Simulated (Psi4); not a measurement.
# TPSSh/6-31G(d) (spherical functions) run of Si2H4F2 (SMILES F[SiH2][SiH2]F)

Aim: the vertical singlet–triplet gap of Si2H4F2 at TPSSh/6-31G* (spherical functions), from 2 runs. 

The calculation is run with Psi4 1.11.

1 further run of the same task is left out (set aside as unsound or not needed).

## Step 1: The molecule

The species is Si2H4F2 (8 atoms), meant as a singlet with charge 0. SMILES: `F[SiH2][SiH2]F`. The coordinates come from a PBE0-D4/def2-TZVP relaxation. This is one conformer, not always the lowest.

Bond lengths: F1–Si2 1.605 Å, Si2–Si3 2.350 Å, Si3–F4 1.605 Å, Si2–H5 1.485 Å, Si2–H6 1.487 Å, Si3–H7 1.487 Å, Si3–H8 1.485 Å. Some angles: F1–Si2–Si3 110.4°, Si2–Si3–F4 110.4°, F1–Si2–H5 108.0°, F1–Si2–H6 108.1°, Si3–Si2–H5 111.7°, Si3–Si2–H6 109.2°, Si2–Si3–H7 109.2°, Si2–Si3–H8 111.7°, F4–Si3–H7 108.1°, F4–Si3–H8 108.0°.

## Step 2: Energy and gradient at TPSSh/6-31G(d) (spherical functions)

input.json

```json
{
  "schema_name": "qcschema_input",
  "schema_version": 1,
  "molecule": {
    "schema_name": "qcschema_molecule",
    "schema_version": 2,
    "symbols": ["F", "Si", "Si", "F", "H", "H", "H", "H"],
    "geometry": [-3.65624211, 2.27863176, -0.51872982, -0.67614401, 2.13180004, 0.0234326, 0.67765579, -2.09684011, 0.08333692, 0.53101304, -3.29190291, -2.70004069, 0.64269585, 3.61731375, -1.95964599, -0.18859467, 3.29511544, 2.53525657, 3.35388593, -2.19964121, 0.93617032, -0.90158833, -3.66965916, 1.78919269],
    "molecular_charge": 0,
    "molecular_multiplicity": 1,
    "fix_symmetry": "c1"
  },
  "driver": "gradient",
  "model": {
    "method": "tpssh",
    "basis": "6-31G*"
  },
  "keywords": {
    "puream": true,
    "e_convergence": 1e-09,
    "d_convergence": 1e-08,
    "scf_type": "pk",
    "dft_radial_points": 99,
    "dft_spherical_points": 590,
    "scf_properties": ["DIPOLE", "WIBERG_LOWDIN_INDICES", "MULLIKEN_CHARGES"]
  }
}
```

Launch:

```sh
$ psi4 --qcschema input.json -n 1 --memory 2200MB
```

stdout:

```text
[...]
  Running in c1 symmetry.
[...]
  Nuclear repulsion =  221.605032025805230
[...]
  Multiplicity = 1
[...]
  Nalpha       = 25
  Nbeta        = 25
[...]
    Number of basis functions: 72
[...]
   @RKS iter   1:  -781.08013462909287   -5.19397e-01   6.56800e-03 ADIIS/DIIS
[...]
   @RKS iter  11:  -781.15976907184256   -1.13687e-12   9.68213e-10 DIIS
[...]
    Orbital Energies [Eh]
    ---------------------
    Doubly Occupied:
       1A    -66.019780     2A    -66.019759     3A    -24.603125
       4A    -24.603109     5A     -5.251543     6A     -5.251495
       7A     -3.601107     8A     -3.601040     9A     -3.597519
      10A     -3.597392    11A     -3.597362    12A     -3.596977
      13A     -1.154896    14A     -1.154339    15A     -0.562120
      16A     -0.515851    17A     -0.435981    18A     -0.428559
      19A     -0.420798    20A     -0.417166    21A     -0.413991
      22A     -0.391331    23A     -0.336086    24A     -0.333099
      25A     -0.281727
[...]
  @RKS Final Energy:  -781.15976907184256
   => Energetics <=
    Nuclear Repulsion Energy =            221.6050320258052295
    One-Electron Energy =               -1525.4707137767102267
    Two-Electron Energy =                 580.9105038510753047
    DFT Exchange-Correlation Energy =     -58.2045911720128544
    Empirical Dispersion Energy =           0.0000000000000000
    VV10 Nonlocal Energy =                  0.0000000000000000
    Total Energy =                       -781.1597690718425611
[...]
 Multipole Moments:
 ------------------------------------------------------------------------------------
     Multipole            Electronic (a.u.)      Nuclear  (a.u.)        Total (a.u.)
 ------------------------------------------------------------------------------------
 L = 1.  Multiply by 2.5417464519 to convert [e a0] to [Debye]
 Dipole X            :         -3.1383521            3.5828033            0.4444512
 Dipole Y            :         -1.0519937            1.2010570            0.1490633
 Dipole Z            :         -3.3374462            3.8103377            0.4728914
 Magnitude           :                                                    0.6658701
[...]
  Mulliken Charges: (a.u.)
   Center  Symbol    Alpha    Beta     Spin     Total
       1     F     4.69721  4.69721  0.00000 -0.39442
       2    SI     6.70076  6.70076  0.00000  0.59849
       3    SI     6.70076  6.70076  0.00000  0.59847
       4     F     4.69722  4.69722  0.00000 -0.39443
       5     H     0.54759  0.54759  0.00000 -0.09518
       6     H     0.55444  0.55444  0.00000 -0.10888
       7     H     0.55444  0.55444  0.00000 -0.10888
       8     H     0.54758  0.54758  0.00000 -0.09516
   Total alpha = 25.00000, Total beta = 25.00000, Total charge = -0.00000
[...]
  -Total Gradient:
     Atom            X                  Y                   Z
    ------   -----------------  -----------------  -----------------
       1        0.013741938399    -0.000685870774     0.002375351904
       2       -0.011583315248     0.001365536913    -0.002511578668
       3       -0.000734393277    -0.005493244480    -0.010524380426
       4        0.000558529182     0.005468114875     0.012811130752
       5       -0.000885288037     0.000245230511    -0.000771993933
       6       -0.001011815256     0.000076712559     0.000371900024
       7        0.000480645747    -0.000255553070    -0.000937205995
       8       -0.000543062491    -0.000713105584    -0.000788437771
[...]
```

The result, in JSON:

```text
{
 "driver": "gradient",
 "model": {
  "method": "tpssh",
  "basis": "6-31G*"
 },
 "success": true,
 "return_result": [0.01374193839865448, -0.0006858707744500318, 0.002375351903646815, -0.011583315247601866, 0.0013655369131953601, -0.0025115786676362765, -0.000734393277302554, -0.005493244479644957, -0.010524380426175373, 0.000558529182348784, 0.00546811487546725, 0.012811130751905014, -0.000885288037367829, 0.00024523051109304195, -0.0007719939334604742, -0.0010118152564344111, 7.671255852800818e-05, 0.00037190002353917895, 0.0004806457468075065, -0.0002555530703890539, -0.000937205994514613, -0.0005430624913248111, -0.000713105584032675, -0.0007884377705034973],
 "properties": {
  "calcinfo_nbasis": 72,
  "calcinfo_nmo": 72,
  "calcinfo_nalpha": 25,
  "calcinfo_nbeta": 25,
  "calcinfo_natom": 8,
  "nuclear_repulsion_energy": 221.60503202580523,
  "return_energy": -781.1597690718426,
  "return_gradient": [0.01374193839865448, -0.0006858707744500318, 0.002375351903646815, -0.011583315247601866, 0.0013655369131953601, -0.0025115786676362765, -0.000734393277302554, -0.005493244479644957, -0.010524380426175373, 0.000558529182348784, 0.00546811487546725, 0.012811130751905014, -0.000885288037367829, 0.00024523051109304195, -0.0007719939334604742, -0.0010118152564344111, 7.671255852800818e-05, 0.00037190002353917895, 0.0004806457468075065, -0.0002555530703890539, -0.000937205994514613, -0.0005430624913248111, -0.000713105584032675, -0.0007884377705034973],
  "scf_one_electron_energy": -1525.4707137767102,
  "scf_two_electron_energy": 580.9105038510753,
  "scf_xc_energy": -58.204591172012854,
  "scf_dipole_moment": [0.4444512243729468, 0.1490633032099311, 0.47289140816288544],
  "scf_total_energy": -781.1597690718426,
  "scf_total_gradient": [0.01374193839865448, -0.0006858707744500318, 0.002375351903646815, -0.011583315247601866, 0.0013655369131953601, -0.0025115786676362765, -0.000734393277302554, -0.005493244479644957, -0.010524380426175373, 0.000558529182348784, 0.00546811487546725, 0.012811130751905014, -0.000885288037367829, 0.00024523051109304195, -0.0007719939334604742, -0.0010118152564344111, 7.671255852800818e-05, 0.00037190002353917895, 0.0004806457468075065, -0.0002555530703890539, -0.000937205994514613, -0.0005430624913248111, -0.000713105584032675, -0.0007884377705034973],
  "scf_iterations": 11
 }
}
```

It took 32 s on 1 thread of Intel Xeon Platinum 8488C (Sapphire Rapids), shared host; peak memory 1.2 GiB.

## Step 3: The triplet: a single-point energy at UTPSSh/6-31G(d) (spherical functions)

run.py

```python
import psi4

psi4.set_memory('2200 MB')
psi4.set_num_threads(1)
psi4.set_output_file('f2h4si2.out', False)

molecule = psi4.geometry("""
0 3
F     -3.65624211     2.27863176    -0.51872982
Si    -0.67614401     2.13180004     0.02343260
Si     0.67765579    -2.09684011     0.08333692
F      0.53101304    -3.29190291    -2.70004069
H      0.64269585     3.61731375    -1.95964599
H     -0.18859467     3.29511544     2.53525657
H      3.35388593    -2.19964121     0.93617032
H     -0.90158833    -3.66965916     1.78919269
units au
symmetry c1
no_reorient
no_com
""")

options = {'basis': '6-31G*', 'reference': 'uks', 'puream': True, 'e_convergence': 1e-09, 'd_convergence': 1e-08, 'scf_type': 'pk', 'dft_radial_points': 99, 'dft_spherical_points': 590, 'maxiter': 100}
psi4.set_options(options)

e_tot, wfn = psi4.energy('tpssh', molecule=molecule, return_wfn=True)
psi4.oeprop(wfn, 'MULLIKEN_CHARGES', 'WIBERG_LOWDIN_INDICES', 'QUADRUPOLE', title='TPSSH')
print(f'tpssh energy: {e_tot:.10f} Eh')
```

Launch:

```sh
$ python run.py
```

f2h4si2.out:

```text
[...]
  Running in c1 symmetry.
[...]
  Nuclear repulsion =  221.605032025805230
[...]
  Multiplicity = 3
[...]
  Nalpha       = 26
  Nbeta        = 24
[...]
    Number of basis functions: 72
[...]
   @UKS iter   1:  -780.88073793541514   -3.20000e-01   6.28053e-03 ADIIS/DIIS
[...]
   @UKS iter  14:  -780.95602683378468   -9.09495e-13   6.81820e-09 DIIS
[...]
   @S^2 Observed:                2.002366943E+00
[...]
    Orbital Energies [Eh]
    ---------------------
    Alpha Occupied:
       1A    -66.054383     2A    -66.054359     3A    -24.625048
       4A    -24.625030     5A     -5.282601     6A     -5.282556
       7A     -3.634342     8A     -3.633756     9A     -3.629982
      10A     -3.629969    11A     -3.626741    12A     -3.626729
      13A     -1.175023    14A     -1.174393    15A     -0.600632
      16A     -0.537256    17A     -0.459801    18A     -0.451563
      19A     -0.448758    20A     -0.435499    21A     -0.432282
      22A     -0.413892    23A     -0.356572    24A     -0.353678
      25A     -0.332096    26A     -0.094263
    Alpha Virtual:
[...]
  @UKS Final Energy:  -780.95602683378468
   => Energetics <=
    Nuclear Repulsion Energy =            221.6050320258052295
    One-Electron Energy =               -1524.2067237471835597
    Two-Electron Energy =                 579.7571356474253434
    DFT Exchange-Correlation Energy =     -58.1114707598317111
    Empirical Dispersion Energy =           0.0000000000000000
    VV10 Nonlocal Energy =                  0.0000000000000000
    Total Energy =                       -780.9560268337846765
[...]
 Multipole Moments:
 ------------------------------------------------------------------------------------
     Multipole            Electronic (a.u.)      Nuclear  (a.u.)        Total (a.u.)
 ------------------------------------------------------------------------------------
 L = 1.  Multiply by 2.5417464519 to convert [e a0] to [Debye]
 Dipole X            :         25.7027091          -25.1994979            0.5032112
 Dipole Y            :          7.7557106           -7.5868725            0.1688381
 Dipole Z            :         24.7085228          -24.1731877            0.5353351
 Magnitude           :                                                    0.7538644
 L = 2.  Multiply by 1.3450342976 to convert [e a0^2] to [Debye ang]
 Quadrupole XX       :       -179.2578660          148.1902025          -31.0676635
 Quadrupole XY       :        133.7092508         -133.1516428            0.5576080
[...]
  Mulliken Charges: (a.u.)
   Center  Symbol    Alpha    Beta     Spin     Total
       1     F     4.70077  4.61309  0.08768 -0.31386
       2    SI     7.18786  6.40698  0.78088  0.40516
       3    SI     7.18793  6.40698  0.78095  0.40509
       4     F     4.70078  4.61308  0.08770 -0.31387
       5     H     0.53802  0.50328  0.03473 -0.04130
       6     H     0.57332  0.47665  0.09667 -0.04998
       7     H     0.57333  0.47665  0.09668 -0.04998
       8     H     0.53800  0.50328  0.03471 -0.04128
   Total alpha = 26.00000, Total beta = 24.00000, Total charge = -0.00000
[...]
```

Standard output:

```text
tpssh energy: -780.9560268338 Eh
```

Run time: 50 s. Hardware: 1 thread of Intel Xeon Platinum 8488C (Sapphire Rapids), shared host; peak memory 1.2 GiB.

## Step 4: Outcome

Level: TPSSh/6-31G* (spherical functions).

```
                                        quantity          value
                           singlet: total energy  -781.15977 Eh
                          singlet: dipole moment         1.69 D
                            singlet: HOMO energy       -7.67 eV
                            singlet: LUMO energy       -0.91 eV
                          singlet: HOMO–LUMO gap        6.76 eV
               singlet: largest force on an atom     0.718 eV/Å
                           triplet: total energy  -780.95603 Eh
                          triplet: dipole moment         1.92 D
     triplet: HOMO energy (highest over α and β)       -2.57 eV
                                   triplet: ⟨S²⟩          2.002
vertical energy of the triplet above the singlet       5.544 eV
```

**Reading.** At this shape the triplet lies 5.54 eV (128 kcal/mol) above the singlet. The largest force (singlet) is 0.72 eV/Å: the shape isn't a stationary point for this species at this level. Mulliken charges (triplet) run from -0.31 on F4 to +0.41 on Si2; they depend strongly on the basis.
